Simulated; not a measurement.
Debugging harmonic frequencies at the relaxed geometry of B2H5O2 (charge -1), SMILES [BH3-]B(O)O (unnamed code through its Python package).

The cells in order, each with its output:

In [1]:
```python
import itertools

import dft as az
from ase import Atoms
from ase.data import atomic_numbers, covalent_radii
import numpy as np

BASIS = "def2-SVP"
XC = "pbe0"
CHARGE = -1
```

In [2]:
```python
atoms = Atoms(["B", "B", "O", "O", "H", "H", "H", "H", "H"], positions=[
    (-1.1426, -0.0526, -0.105),
    (0.5179, 0.023, 0.0468),
    (1.361, -0.9584, -0.6314),
    (1.1291, 1.0717, 0.8591),
    (-1.5425, 0.959, -0.59),
    (-1.4418, -0.9709, -0.8024),
    (-1.6326, -0.1973, 0.9709),
    (1.4668, -1.6944, 0.0231),
    (1.2847, 1.8199, 0.2288),
])
b2h5o2 = az.Crystal.molecule_from_ase(atoms)
```

In [3]:
```python
base = b2h5o2.calculation().basis(gaussian=BASIS).functional(XC).charge(CHARGE)
symbols = [site.symbol for site in b2h5o2.cartesian_sites]
start = np.array([site.position_ang for site in b2h5o2.cartesian_sites], dtype=float)
summary = base.relax(force_tolerance=0.003, max_steps=30).run().report
end = np.array(summary["positions_ang"])
```

In [4]:
```python
# pairs closer than 1.2 times the sum of covalent radii, before or after
radius = [covalent_radii[atomic_numbers[s]] for s in symbols]
span = lambda where, i, j: np.linalg.norm(where[i] - where[j])
bonded = [(i, j) for i, j in itertools.combinations(range(len(symbols)), 2) if min(span(start, i, j), span(end, i, j)) < 1.2 * (radius[i] + radius[j])]
print("pair        before    after (A)")
for i, j in bonded:
    print(f"{symbols[i]}{i}-{symbols[j]}{j}".ljust(10), f"{span(start, i, j):8.4f} {span(end, i, j):8.4f}")
```
```text
pair        before    after (A)
B0-B1        1.6691   1.7163
B0-H4        1.1910   1.2530
B0-H5        1.1913   1.2530
B0-H6        1.1910   1.2528
B1-O2        1.4608   1.3951
B1-O3        1.4605   1.3951
O2-H7        0.9906   0.9614
O3-H8        0.9906   0.9613
```

In [5]:
```python
# frequencies need a stationary point, so they are taken at the relaxed geometry
minimum = az.Crystal.molecule()
for symbol, place in zip(symbols, end):
    minimum = minimum.atom(symbol, place.tolist())
vibrating = (
    minimum
    .basis(gaussian=BASIS)
    .functional(XC)
    .charge(CHARGE)
    .phonons(temperatures=(298.15, 498.15, 100))
)
vib = vibrating.run().report["vibrations"]
sums = vib["harmonic_sums"]
modes = [m["omega_inv_cm"] for m in sums["modes_at_gamma"] if m["rigid_motion"] == "no"]
print("frequencies (1/cm):", " ".join(f"{w:.0f}" for w in modes))
print("imaginary modes:", sum(w < 0 for w in modes), " zero-point energy:", round(sums["zero_point_energy_ev"], 4), "eV")
print("T (K)   F_vib (eV)   S_vib (meV/K)   C_vib (meV/K)")
for row in zip(sums["temperatures_k"], sums["vibrational_free_energy_ev"], vib["entropy_ev_per_k"], vib["heat_capacity_ev_per_k"]):
    print(f"{row[0]:6.1f} {row[1]:11.4f} {1000 * row[2]:13.4f} {1000 * row[3]:15.4f}")
```
```text
Traceback (most recent call last):
  File "<cell 5>", line 7, in <module>
    .basis(gaussian=BASIS)
     ^^^^^
AttributeError: 'Crystal' object has no attribute 'basis'
```

What is wrong, and how is it mended?

The fault: settings are called on the crystal, without .calculation(). The cap on steps that the faulty run carried goes too. Mended:

```diff
--- before
+++ after
@@
 start = np.array([site.position_ang for site in b2h5o2.cartesian_sites], dtype=float)
-summary = base.relax(force_tolerance=0.003, max_steps=30).run().report
+summary = base.relax(force_tolerance=0.003).run().report
 end = np.array(summary["positions_ang"])
@@
 vibrating = (
-    minimum
+    minimum.calculation()
     .basis(gaussian=BASIS)
```

The cells in order, each with its output:

(earlier cells as before)

```python
base = b2h5o2.calculation().basis(gaussian=BASIS).functional(XC).charge(CHARGE)
symbols = [site.symbol for site in b2h5o2.cartesian_sites]
start = np.array([site.position_ang for site in b2h5o2.cartesian_sites], dtype=float)
summary = base.relax(force_tolerance=0.003).run().report
end = np.array(summary["positions_ang"])
```

    

```python
# pairs closer than 1.2 times the sum of covalent radii, before or after
radius = [covalent_radii[atomic_numbers[s]] for s in symbols]
span = lambda where, i, j: np.linalg.norm(where[i] - where[j])
bonded = [(i, j) for i, j in itertools.combinations(range(len(symbols)), 2) if min(span(start, i, j), span(end, i, j)) < 1.2 * (radius[i] + radius[j])]
print("pair        before    after (A)")
for i, j in bonded:
    print(f"{symbols[i]}{i}-{symbols[j]}{j}".ljust(10), f"{span(start, i, j):8.4f} {span(end, i, j):8.4f}")
```

    pair        before    after (A)
    B0-B1        1.6691   1.7163
    B0-H4        1.1910   1.2530
    B0-H5        1.1913   1.2530
    B0-H6        1.1910   1.2528
    B1-O2        1.4608   1.3951
    B1-O3        1.4605   1.3951
    O2-H7        0.9906   0.9614
    O3-H8        0.9906   0.9613

```python
# frequencies need a stationary point, so they are taken at the relaxed geometry
minimum = az.Crystal.molecule()
for symbol, place in zip(symbols, end):
    minimum = minimum.atom(symbol, place.tolist())
vibrating = (
    minimum.calculation()
    .basis(gaussian=BASIS)
    .functional(XC)
    .charge(CHARGE)
    .phonons(temperatures=(298.15, 498.15, 100))
)
vib = vibrating.run().report["vibrations"]
sums = vib["harmonic_sums"]
modes = [m["omega_inv_cm"] for m in sums["modes_at_gamma"] if m["rigid_motion"] == "no"]
print("frequencies (1/cm):", " ".join(f"{w:.0f}" for w in modes))
print("imaginary modes:", sum(w < 0 for w in modes), " zero-point energy:", round(sums["zero_point_energy_ev"], 4), "eV")
print("T (K)   F_vib (eV)   S_vib (meV/K)   C_vib (meV/K)")
for row in zip(sums["temperatures_k"], sums["vibrational_free_energy_ev"], vib["entropy_ev_per_k"], vib["heat_capacity_ev_per_k"]):
    print(f"{row[0]:6.1f} {row[1]:11.4f} {1000 * row[2]:13.4f} {1000 * row[3]:15.4f}")
```

    frequencies (1/cm): 65 213 353 433 578 591 687 713 788 996 1025 1061 1103 1124 1323 1339 2262 2284 2284 3916 3919
    imaginary modes: 0  zero-point energy: 1.6774 eV
    T (K)   F_vib (eV)   S_vib (meV/K)   C_vib (meV/K)
     298.1      1.6173        0.4566          0.5673
     398.1      1.5621        0.6487          0.7645
     498.1      1.4877        0.8378          0.9223

Notes:
- The frequencies are harmonic and unscaled, in a modest basis. The result belongs to the one conformer reached from this start, and soft torsions count as harmonic oscillators.
- Anions want diffuse functions, which this basis lacks.
- Timing: 54 s on 1 thread of AMD EPYC 9R45 96-Core Processor (Zen 5), on a shared host, peak memory 0.24 GiB.

(Lines on the test bed's own set-up are left out of the output.)
